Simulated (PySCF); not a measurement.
# FH₇N₂Si₂: electronic structure in real space, part 2 of 3

Aim: take FH₇N₂Si₂ and localise its valence orbitals, pull one bond apart with RHF, UHF and CASSCF and measure its response to a uniform field.

PySCF 2.14.0; Gaussian basis, gas phase. The steps go on from the part before.

### Step 4. Stretching a bond (6-31g*)

Contents of input.py:

```python
import numpy as np
from pyscf import gto, scf, mcscf

mol = gto.M(atom='''
N      2.19507    -0.89155     0.24737
Si     0.92569     0.08230    -0.36744
F      0.81434     1.54385     0.31456
N     -0.54421    -0.71932     0.02404
Si    -2.14797    -0.05742     0.05192
H      2.09933    -1.30430     1.16092
H      3.14431    -0.59422     0.10030
H      1.18401     0.36418    -1.76735
H     -0.48632    -1.72280    -0.01124
H     -2.15436     1.09473     0.94738
H     -2.98770    -1.14900     0.55147
H     -2.57247     0.34456    -1.29507
''', basis='6-31g*', charge=0, spin=0, verbose=4)
# stretch the bond between atoms 4 and 5, from long to short, fragments rigid
a, b, move = 3, 4, [4, 9, 10, 11]
xyz = mol.atom_coords(unit='Angstrom')
u = xyz[b] - xyz[a]
r0 = np.linalg.norm(u)
rows, last, dm_u = [], None, None
for r in [5.1, 4.0, 3.28, 2.82, 2.46, 2.18, 2.0, 1.82, 1.67]:
    new = xyz.copy()
    new[move] += u / r0 * (r - r0)
    m = mol.set_geom_(new, unit='Angstrom', inplace=False)
    rhf = scf.RHF(m).density_fit(auxbasis='def2-universal-jkfit').run()
    uhf = scf.UHF(m).density_fit(auxbasis='def2-universal-jkfit').newton()
    if dm_u is None:
        c = rhf.mo_coeff
        h = m.nelectron // 2 - 1
        ca, cb = c.copy(), c.copy()
        ca[:, h], cb[:, h] = (c[:, h] + c[:, h + 1]) / 2**.5, (c[:, h] - c[:, h + 1]) / 2**.5
        dm_u = np.array([x[:, :h + 1] @ x[:, :h + 1].T for x in (ca, cb)])
    uhf.kernel(dm0=dm_u)
    for _ in range(3):
        c, _, stable, _ = uhf.stability(return_status=True)
        if stable:
            break
        uhf.kernel(c, uhf.mo_occ)
    dm_u = uhf.make_rdm1()
    mc = mcscf.CASSCF(rhf, 2, 2)
    mc.natorb = True
    mc.fix_spin_(ss=0)
    guess = mcscf.addons.make_natural_orbitals(uhf)[1] if last is None else mcscf.project_init_guess(mc, last.mo_coeff, last.mol)
    mc.kernel(guess)
    last = mc
    act = slice(mc.ncore, mc.ncore + mc.ncas)
    print('r %.3f  RHF %.6f  UHF %.6f  <S^2> %.3f  CASSCF %.6f  occupations' % (r, rhf.e_tot, uhf.e_tot, uhf.spin_square()[0], mc.e_tot), mc.mo_occ[act].round(4))
    rows.append((new, rhf.e_tot, uhf.e_tot, uhf.spin_square()[0], mc.e_tot, mc.mo_occ[act], mc.mo_coeff[:, act], dm_u[0] - dm_u[1], rhf.converged and uhf.converged and mc.converged))
    np.savez('result.npz', **{k: [row[i] for row in rows] for i, k in enumerate('xyz rhf uhf s2 cas occ c spin ok'.split())})
```

Command:

```console
OMP_NUM_THREADS=1 python input.py
```

What it wrote:

```text
[ENV] PYSCF_TMPDIR <dir>
[ENV] PYSCF_MAX_MEMORY 1375
[INPUT] verbose = 4
[INPUT] num. atoms = 12
[INPUT] num. electrons = 58
[INPUT] charge = 0
[INPUT] spin (= nelec alpha-beta = 2S) = 0
[INPUT] symmetry False subgroup None
[INPUT] Mole.unit = angstrom
[INPUT] Symbol           X                Y                Z      unit          X                Y                Z       unit  Magmom
[INPUT]  1 N      2.195070000000  -0.891550000000   0.247370000000 AA    4.148081124249  -1.684785326356   0.467461551434 Bohr   0.0
[INPUT]  2 Si     0.925690000000   0.082300000000  -0.367440000000 AA    1.749300576249   0.155524460052  -0.694360967210 Bohr   0.0
[INPUT]  3 F      0.814340000000   1.543850000000   0.314560000000 AA    1.538879572278   2.917453677410   0.594432249743 Bohr   0.0
[INPUT]  4 N     -0.544210000000  -0.719320000000   0.024040000000 AA   -1.028407854250  -1.359317795922   0.045429016035 Bohr   0.0
[INPUT]  5 Si    -2.147970000000  -0.057420000000   0.051920000000 AA   -4.059075023782  -0.108508074073   0.098114580387 Bohr   0.0
[INPUT]  6 H      2.099330000000  -1.304300000000   1.160920000000 AA    3.967158745083  -2.464769784270   2.193820852530 Bohr   0.0
[INPUT]  7 H      3.144310000000  -0.594220000000   0.100300000000 AA    5.941884750731  -1.122913057739   0.189539530294 Bohr   0.0
[INPUT]  8 H      1.184010000000   0.364180000000  -1.767350000000 AA    2.237454628746   0.688200460044  -3.339807466250 Bohr   0.0
[INPUT]  9 H     -0.486320000000  -1.722800000000  -0.011240000000 AA   -0.919011608898  -3.255620167401  -0.021240521640 Bohr   0.0
[INPUT] 10 H     -2.154360000000   1.094730000000   0.947380000000 AA   -4.071150373718   2.068739880345   1.790288735890 Bohr   0.0
[INPUT] 11 H     -2.987700000000  -1.149000000000   0.551470000000 AA   -5.645934742363  -2.171295317125   1.042127265914 Bohr   0.0
[INPUT] 12 H     -2.572470000000   0.344560000000  -1.295070000000 AA   -4.861263763660   0.651124033480  -2.447327612140 Bohr   0.0

nuclear repulsion = 311.284004832733
number of shells = 48
number of NR pGTOs = 211
number of NR cGTOs = 92
basis = 6-31g*
ecp = {}
New geometry
   1 N      2.195070000000  -0.891550000000   0.247370000000 AA    4.148081124249  -1.684785326356   0.467461551434 Bohr
   2 Si     0.925690000000   0.082300000000  -0.367440000000 AA    1.749300576249   0.155524460052  -0.694360967210 Bohr
   3 F      0.814340000000   1.543850000000   0.314560000000 AA    1.538879572278   2.917453677410   0.594432249743 Bohr
   4 N     -0.544210000000  -0.719320000000   0.024040000000 AA   -1.028407854250  -1.359317795922   0.045429016035 Bohr
   5 Si    -5.257876589057   1.226093225979   0.105983074090 AA   -9.935946750080   2.316980400286   0.200278983870 Bohr
   6 H      2.099330000000  -1.304300000000   1.160920000000 AA    3.967158745083  -2.464769784270   2.193820852530 Bohr
   7 H      3.144310000000  -0.594220000000   0.100300000000 AA    5.941884750731  -1.122913057739   0.189539530294 Bohr
   8 H      1.184010000000   0.364180000000  -1.767350000000 AA    2.237454628746   0.688200460044  -3.339807466250 Bohr
   9 H     -0.486320000000  -1.722800000000  -0.011240000000 AA   -0.919011608898  -3.255620167401  -0.021240521640 Bohr
  10 H     -5.264266589057   2.378243225979   1.001443074090 AA   -9.948022100016   4.494228354703   1.892453139373 Bohr
  11 H     -6.097606589057   0.134513225979   0.605533074090 AA  -11.522806468661   0.254193157233   1.144291669396 Bohr
  12 H     -5.682376589057   1.628073225979  -1.241006925910 AA  -10.738135489958   3.076612507838  -2.345163208658 Bohr

******** <class 'pyscf.df.df_jk.DFRHF'> ********
method = DFRHF
initial guess = minao
damping factor = 0
level_shift factor = 0
DIIS = <class 'pyscf.scf.diis.CDIIS'>
diis_start_cycle = 1
diis_space = 8
diis_damp = 0
SCF conv_tol = 1e-09
SCF conv_tol_grad = None
SCF max_cycles = 50
direct_scf = False
Set gradient conv threshold to 3.16228e-05
Initial guess from minao.
******** <class 'pyscf.df.df.DF'> ********
auxbasis = def2-universal-jkfit
init E= -789.964240083218
[... the frontier-level lines of each cycle are left out ...]
cycle= 1 E= -789.885892793757  delta_E= 0.0783  |g|= 0.752  |ddm|= 2.86
cycle= 2 E= -789.424755197742  delta_E= 0.461  |g|= 1.22  |ddm|= 2.17
cycle= 3 E= -789.983223539618  delta_E= -0.558  |g|= 0.451  |ddm|= 2.08
cycle= 4 E= -790.023276495616  delta_E= -0.0401  |g|= 0.243  |ddm|= 0.263
cycle= 5 E= -790.068947997189  delta_E= -0.0457  |g|= 0.152  |ddm|= 0.891
cycle= 6 E= -790.063726655563  delta_E= 0.00522  |g|= 0.209  |ddm|= 0.202
cycle= 7 E= -790.061877752805  delta_E= 0.00185  |g|= 0.223  |ddm|= 0.0165
cycle= 8 E= -790.075805361231  delta_E= -0.0139  |g|= 0.0584  |ddm|= 0.204
cycle= 9 E= -790.076735690489  delta_E= -0.00093  |g|= 0.0145  |ddm|= 0.0576
cycle= 10 E= -790.076798235509  delta_E= -6.25e-05  |g|= 0.00329  |ddm|= 0.0134
cycle= 11 E= -790.07680377274  delta_E= -5.54e-06  |g|= 0.00435  |ddm|= 0.007
cycle= 12 E= -790.076812749528  delta_E= -8.98e-06  |g|= 0.00361  |ddm|= 0.00809
cycle= 13 E= -790.076823638808  delta_E= -1.09e-05  |g|= 0.000478  |ddm|= 0.0147
cycle= 14 E= -790.076824516495  delta_E= -8.78e-07  |g|= 0.000341  |ddm|= 0.00547
cycle= 15 E= -790.076824579365  delta_E= -6.29e-08  |g|= 0.000189  |ddm|= 0.000868
cycle= 16 E= -790.076824598044  delta_E= -1.87e-08  |g|= 8.09e-05  |ddm|= 0.000572
cycle= 17 E= -790.076824601376  delta_E= -3.33e-09  |g|= 1.28e-05  |ddm|= 0.000239
cycle= 18 E= -790.07682460149  delta_E= -1.15e-10  |g|= 7.31e-06  |ddm|= 5.28e-05
Extra cycle  E= -790.076824601427  delta_E= 6.28e-11  |g|= 1.47e-05  |ddm|= 2.48e-05
converged SCF energy = -790.076824601427

******** <class 'pyscf.soscf.newton_ah.SecondOrderDFUHF'> ********
method = SecondOrderDFUHF
initial guess = minao
damping factor = 0
level_shift factor = 0
DIIS = <class 'pyscf.scf.diis.CDIIS'>
diis_start_cycle = 1
diis_space = 8
diis_damp = 0
SCF conv_tol = 1e-09
SCF conv_tol_grad = None
SCF max_cycles = 50
direct_scf = False
number electrons alpha = 29  beta = 29
******** <class 'pyscf.df.df_jk.DFUHF'> Newton solver flags ********
SCF tol = 1e-09
conv_tol_grad = None
max. SCF cycles = 50
direct_scf = False
max_cycle_inner = 12
max_stepsize = 0.05
ah_start_tol = 1e+09
ah_level_shift = 0
ah_conv_tol = 1e-12
ah_lindep = 1e-14
ah_start_cycle = 1
ah_max_cycle = 40
ah_grad_trust_region = 2.5
kf_interval = 4
kf_trust_region = 5
canonicalization = True
Set conv_tol_grad to 3.16228e-05
******** <class 'pyscf.df.df.DF'> ********
auxbasis = def2-universal-jkfit
Initial guess E= -790.239578005017  |g|= 0.0941376
macro= 0  E= -790.249578698672  delta_E= -0.0100007  |g|= 0.0117459  3 KF 12 JK
macro= 1  E= -790.249623785454  delta_E= -4.50868e-05  |g|= 3.45093e-05  3 KF 13 JK
macro= 2  E= -790.249623785452  delta_E= 1.59162e-12  |g|= 6.71184e-06  1 KF 2 JK
Canonicalize SCF orbitals
macro X = 3  E=-790.249623785452  |g|= 6.71184e-06  total 8 KF 31 JK
converged SCF energy = -790.249623785452  <S^2> = 1.0105677  2S+1 = 2.2455001
uhf_internal: lowest eigs of H = [0.06694296 0.42098342 0.44545472]
<class 'pyscf.soscf.newton_ah.SecondOrderDFUHF'> wavefunction is stable in the internal stability analysis

******** <class 'pyscf.mcscf.df.DFCASSCF'> ********
CAS (1e+1e, 2o), ncore = 28, nvir = 62
...
               |grad[o]|=0.0014  |grad[c]|=0.00361  |ddm|=0.00185  |maxRot[o]|=0.00173
macro iter  17 ( 21 JK    4 micro), CASSCF E = -790.395623220108  dE =  1.63321715e-06  S^2 = 0.0000000
               |grad[o]|=0.00132  |grad[c]|=0.00508  |ddm|=0.00266  |maxRot[o]|=0.00209
macro iter  18 ( 17 JK    4 micro), CASSCF E = -790.395686613363  dE = -6.33932549e-05  S^2 = 0.0000000
               |grad[o]|=0.00142  |grad[c]|=0.00392  |ddm|=0.00216  |maxRot[o]|=0.0581
macro iter  19 ( 12 JK    3 micro), CASSCF E = -790.395769140292  dE = -8.25269286e-05  S^2 = 0.0000000
               |grad[o]|=0.00134  |grad[c]|=0.00601  |ddm|=0.0035  |maxRot[o]|=0.0753
macro iter  20 ( 21 JK    4 micro), CASSCF E = -790.395771033425  dE = -1.89313357e-06  S^2 = 0.0000000
               |grad[o]|=0.00123  |grad[c]|=0.00379  |ddm|=0.00213  |maxRot[o]|=0.00134
macro iter  21 ( 21 JK    4 micro), CASSCF E = -790.395768397909  dE =  2.63551601e-06  S^2 = 0.0000000
               |grad[o]|=0.00123  |grad[c]|=0.00541  |ddm|=0.00306  |maxRot[o]|=0.00367
macro iter  22 ( 17 JK    4 micro), CASSCF E = -790.395833201415  dE = -6.48035054e-05  S^2 = 0.0000000
               |grad[o]|=0.00142  |grad[c]|=0.00413  |ddm|=0.00247  |maxRot[o]|=0.0581
macro iter  23 ( 12 JK    3 micro), CASSCF E = -790.395917559291  dE = -8.43578767e-05  S^2 = 0.0000000
               |grad[o]|=0.00132  |grad[c]|=0.00648  |ddm|=0.00399  |maxRot[o]|=0.0753
macro iter  24 ( 21 JK    4 micro), CASSCF E = -790.395918848820  dE = -1.28952900e-06  S^2 = 0.0000000
               |grad[o]|=0.0012  |grad[c]|=0.00422  |ddm|=0.00246  |maxRot[o]|=0.00156
macro iter  25 ( 21 JK    4 micro), CASSCF E = -790.395914325615  dE =  4.52320558e-06  S^2 = 0.0000000
               |grad[o]|=0.00126  |grad[c]|=0.00616  |ddm|=0.0036  |maxRot[o]|=0.00602
macro iter  26 ( 17 JK    4 micro), CASSCF E = -790.395980368745  dE = -6.60431302e-05  S^2 = 0.0000000
               |grad[o]|=0.00154  |grad[c]|=0.00465  |ddm|=0.00285  |maxRot[o]|=0.058
macro iter  27 ( 21 JK    4 micro), CASSCF E = -790.395984702993  dE = -4.33424850e-06  S^2 = 0.0000000
               |grad[o]|=0.00142  |grad[c]|=0.00216  |ddm|=0.00122  |maxRot[o]|=0.00473
macro iter  28 ( 21 JK    4 micro), CASSCF E = -790.395983532007  dE =  1.17098682e-06  S^2 = 0.0000000
               |grad[o]|=0.00127  |grad[c]|=0.00472  |ddm|=0.00275  |maxRot[o]|=0.0041
macro iter  29 ( 17 JK    4 micro), CASSCF E = -790.396037996311  dE = -5.44643048e-05  S^2 = 0.0000000
               |grad[o]|=0.00139  |grad[c]|=0.00361  |ddm|=0.0022  |maxRot[o]|=0.0489
macro iter  30 ( 12 JK    3 micro), CASSCF E = -790.396111531158  dE = -7.35348465e-05  S^2 = 0.0000000
               |grad[o]|=0.00128  |grad[c]|=0.00764  |ddm|=0.00466  |maxRot[o]|=0.069
macro iter  31 ( 21 JK    4 micro), CASSCF E = -790.396108399724  dE =  3.13143380e-06  S^2 = 0.0000000
               |grad[o]|=0.00124  |grad[c]|=0.00594  |ddm|=0.0033  |maxRot[o]|=0.00793
macro iter  32 ( 17 JK    4 micro), CASSCF E = -790.396156027840  dE = -4.76281155e-05  S^2 = 0.0000000
               |grad[o]|=0.00147  |grad[c]|=0.00453  |ddm|=0.00264  |maxRot[o]|=0.0468
macro iter  33 ( 21 JK    4 micro), CASSCF E = -790.396158602516  dE = -2.57467605e-06  S^2 = 0.0000000
               |grad[o]|=0.00137  |grad[c]|=0.00267  |ddm|=0.00139  |maxRot[o]|=0.00494
macro iter  34 ( 21 JK    4 micro), CASSCF E = -790.396149778804  dE =  8.82371125e-06  S^2 = 0.0000000
               |grad[o]|=0.00125  |grad[c]|=0.00774  |ddm|=0.00433  |maxRot[o]|=0.0145
macro iter  35 ( 17 JK    4 micro), CASSCF E = -790.396169007854  dE = -1.92290502e-05  S^2 = 0.0000000
               |grad[o]|=0.00168  |grad[c]|=0.00083  |ddm|=0.000229  |maxRot[o]|=0.0181
macro iter  36 ( 21 JK    4 micro), CASSCF E = -790.396172224834  dE = -3.21697996e-06  S^2 = 0.0000000
               |grad[o]|=0.0016  |grad[c]|=0.00304  |ddm|=0.00158  |maxRot[o]|=0.00515
macro iter  37 ( 21 JK    4 micro), CASSCF E = -790.396157460556  dE =  1.47642786e-05  S^2 = 0.0000000
               |grad[o]|=0.00146  |grad[c]|=0.0091  |ddm|=0.00504  |maxRot[o]|=0.0181
macro iter  38 ( 17 JK    4 micro), CASSCF E = -790.396177810713  dE = -2.03501568e-05  S^2 = 0.0000000
               |grad[o]|=0.00198  |grad[c]|=0.000986  |ddm|=0.000301  |maxRot[o]|=0.019
macro iter  39 ( 21 JK    4 micro), CASSCF E = -790.396185145665  dE = -7.33495278e-06  S^2 = 0.0000000
               |grad[o]|=0.0019  |grad[c]|=0.004  |ddm|=0.00207  |maxRot[o]|=0.00408
macro iter  40 ( 21 JK    4 micro), CASSCF E = -790.396160311051  dE =  2.48346140e-05  S^2 = 0.0000000
               |grad[o]|=0.00178  |grad[c]|=0.0105  |ddm|=0.00578  |maxRot[o]|=0.021
macro iter  41 ( 21 JK    4 micro), CASSCF E = -790.396193034209  dE = -3.27231575e-05  S^2 = 0.0000000
               |grad[o]|=0.0024  |grad[c]|=0.00108  |ddm|=0.000356  |maxRot[o]|=0.0318
macro iter  42 ( 12 JK    3 micro), CASSCF E = -790.396203832483  dE = -1.07982740e-05  S^2 = 0.0000000
               |grad[o]|=0.00229  |grad[c]|=0.000111  |ddm|=3.39e-05  |maxRot[o]|=0.00776
macro iter  43 ( 21 JK    4 micro), CASSCF E = -790.396188059185  dE =  1.57732975e-05  S^2 = 0.0000000
               |grad[o]|=0.00219  |grad[c]|=0.00717  |ddm|=0.00375  |maxRot[o]|=0.00673
macro iter  44 ( 21 JK    4 micro), CASSCF E = -790.396230068552  dE = -4.20093667e-05  S^2 = 0.0000000
               |grad[o]|=0.00239  |grad[c]|=0.00354  |ddm|=0.00162  |maxRot[o]|=0.028
macro iter  45 ( 12 JK    3 micro), CASSCF E = -790.396237029105  dE = -6.96055338e-06  S^2 = 0.0000000
               |grad[o]|=0.00187  |grad[c]|=9.18e-05  |ddm|=2.37e-05  |maxRot[o]|=0.00629
macro iter  46 ( 21 JK    4 micro), CASSCF E = -790.396222021308  dE =  1.50077976e-05  S^2 = 0.0000000
               |grad[o]|=0.00179  |grad[c]|=0.00688  |ddm|=0.00356  |maxRot[o]|=0.00734
macro iter  47 ( 20 JK    4 micro), CASSCF E = -790.396243291268  dE = -2.12699598e-05  S^2 = 0.0000000
               |grad[o]|=0.00207  |grad[c]|=0.00149  |ddm|=0.000414  |maxRot[o]|=0.0133
macro iter  48 ( 12 JK    3 micro), CASSCF E = -790.396248776267  dE = -5.48499906e-06  S^2 = 0.0000000
               |grad[o]|=0.00171  |grad[c]|=6.34e-05  |ddm|=4.03e-05  |maxRot[o]|=0.00449
macro iter  49 ( 21 JK    4 micro), CASSCF E = -790.396234049818  dE =  1.47264484e-05  S^2 = 0.0000000
               |grad[o]|=0.00164  |grad[c]|=0.00679  |ddm|=0.0035  |maxRot[o]|=0.00776
macro iter  50 ( 20 JK    4 micro), CASSCF E = -790.396250802613  dE = -1.67527951e-05  S^2 = 0.0000000
               |grad[o]|=0.00193  |grad[c]|=0.0015  |ddm|=0.000523  |maxRot[o]|=0.0118
1-step CASSCF not converged,  50 macro (953 JK 193 micro) steps
CASSCF canonicalization
Natural occ [1.98631949 0.01368051]
Natural orbital (expansion on meta-Lowdin AOs) in CAS space
               #1        #2
0 N 1s           0.00007  -0.00008
0 N 2s           0.00388  -0.00167
0 N 3s          -0.00254   0.00336
0 N 2px         -0.02758   0.03000
0 N 2py         -0.02264   0.04076
0 N 2pz         -0.02570   0.03880
0 N 3px         -0.00973   0.02799
0 N 3py         -0.01542   0.04628
0 N 3pz         -0.00654   0.02316
0 N 3dxy         0.00009  -0.00292
0 N 3dyz        -0.00044  -0.00049
0 N 3dz^2        0.00076  -0.00368
0 N 3dxz        -0.00075  -0.00175
0 N 3dx2-y2      0.00411  -0.01569
1 Si 1s          0.00013   0.00013
1 Si 2s         -0.00357   0.00287
1 Si 3s         -0.16094   0.30984
1 Si 4s          0.01060   0.01298
1 Si 2px        -0.00041   0.00000
1 Si 2py        -0.00049   0.00006
1 Si 2pz         0.00119  -0.00005
1 Si 3px         0.28016  -0.38689
1 Si 3py         0.13140  -0.16841
1 Si 3pz         0.06416  -0.15756
1 Si 4px        -0.03549   0.06881
1 Si 4py        -0.02166   0.03804
1 Si 4pz         0.01982  -0.06667
1 Si 3dxy       -0.03957   0.10196
1 Si 3dyz       -0.01602   0.03931
1 Si 3dz^2       0.03998  -0.09103
1 Si 3dxz       -0.02768   0.07060
1 Si 3dx2-y2    -0.02964   0.08439
2 F 1s           0.00001  -0.00003
2 F 2s          -0.00068  -0.00052
2 F 3s          -0.00263   0.00165
2 F 2px         -0.04613   0.06841
2 F 2py         -0.02493   0.02824
2 F 2pz         -0.01174   0.02274
2 F 3px         -0.01465   0.04763
2 F 3py         -0.00196   0.00417
2 F 3pz         -0.00245   0.01399
2 F 3dxy         0.00484  -0.01368
2 F 3dyz         0.00089  -0.00426
2 F 3dz^2        0.00232  -0.00861
2 F 3dxz         0.00043  -0.00468
2 F 3dx2-y2     -0.00260   0.00642
3 N 1s          -0.01167   0.00075
3 N 2s          -0.36770  -0.31778
3 N 3s          -0.00164   0.12331
3 N 2px         -0.14665  -0.11873
3 N 2py         -0.17808  -0.08653
3 N 2pz          0.77713   0.27005
3 N 3px          0.00664   0.01120
3 N 3py         -0.00792   0.06607
3 N 3pz          0.09030  -0.48097
3 N 3dxy        -0.00573  -0.01966
3 N 3dyz         0.00883   0.05500
3 N 3dz^2        0.00767  -0.13954
3 N 3dxz         0.00659   0.04249
3 N 3dx2-y2     -0.00579  -0.01208
4 Si 1s          0.00004   0.00004
4 Si 2s         -0.00180   0.00115
4 Si 3s         -0.03162   0.07910
4 Si 4s          0.01049  -0.01553
4 Si 2px         0.00027  -0.00053
4 Si 2py        -0.00023   0.00024
4 Si 2pz         0.00008   0.00004
4 Si 3px        -0.10311   0.13684
4 Si 3py         0.02647  -0.02233
4 Si 3pz         0.12719  -0.23008
4 Si 4px         0.02095  -0.05556
4 Si 4py         0.00062   0.00309
4 Si 4pz         0.00912  -0.05066
4 Si 3dxy       -0.00232  -0.00866
4 Si 3dyz       -0.02042   0.03676
4 Si 3dz^2       0.00617  -0.00716
4 Si 3dxz        0.05145  -0.10429
4 Si 3dx2-y2    -0.00823   0.04607
5 H 1s           0.00836  -0.01470
5 H 2s           0.00710  -0.01800
6 H 1s          -0.02023   0.03589
6 H 2s          -0.00477   0.02276
7 H 1s           0.10619  -0.17991
7 H 2s           0.01755  -0.04964
8 H 1s          -0.05511   0.09619
8 H 2s           0.01637  -0.03469
9 H 1s          -0.02547   0.02907
9 H 2s          -0.00871   0.01518
10 H 1s         -0.02496   0.01838
10 H 2s         -0.00550   0.00359
11 H 1s          0.10465  -0.14099
11 H 2s          0.01783  -0.04760
<CAS-nat-orb|mo-hf>  29     29       0.66266835
CASSCF energy = -790.396250802613
CASCI E = -790.396250802613  E(CI) = -1.90538217695303  S^2 = 0.0000000
r 1.670  RHF -790.383232  UHF -790.383232  <S^2> -0.000  CASSCF -790.396251  occupations [1.9863 0.0137]
```

Run time: 5.2 min. Hardware: 1 thread of Intel Xeon 6975P-C (Granite Rapids), shared host; peak memory 0.27 GiB.

### Step 5. What the saved matrices give

Energies in eV, each from its own lowest point:

| N4–Si5 (Å) | RHF | UHF | CASSCF | ⟨S²⟩ (UHF) | unpaired electrons (CASSCF) |
| --- | --- | --- | --- | --- | --- |
| 5.10 | 8.37 | 3.67 | 4.20 | 1.01 | 2.00 |
| 4.00 | 7.32 | 3.68 | 4.21 | 1.01 | 1.98 |
| 3.28 | 5.75 | 3.79 | 4.25 | 1.00 | 1.42 |
| 2.82 | 4.21 | 3.79 | 3.52 | 0.72 | 0.19 |
| 2.46 | 2.67 | 2.67 | 2.30 | 0.00 | 0.04 |
| 2.18 | 1.34 | 1.34 | 1.15 | 0.00 | 0.01 |
| 2.00 | 0.54 | 0.54 | 0.45 | 0.00 | 0.01 |
| 1.82 | 0.00 | 0.00 | 0.00 | 0.00 | 0.00 |

(Part 2 of 3 ends here.)
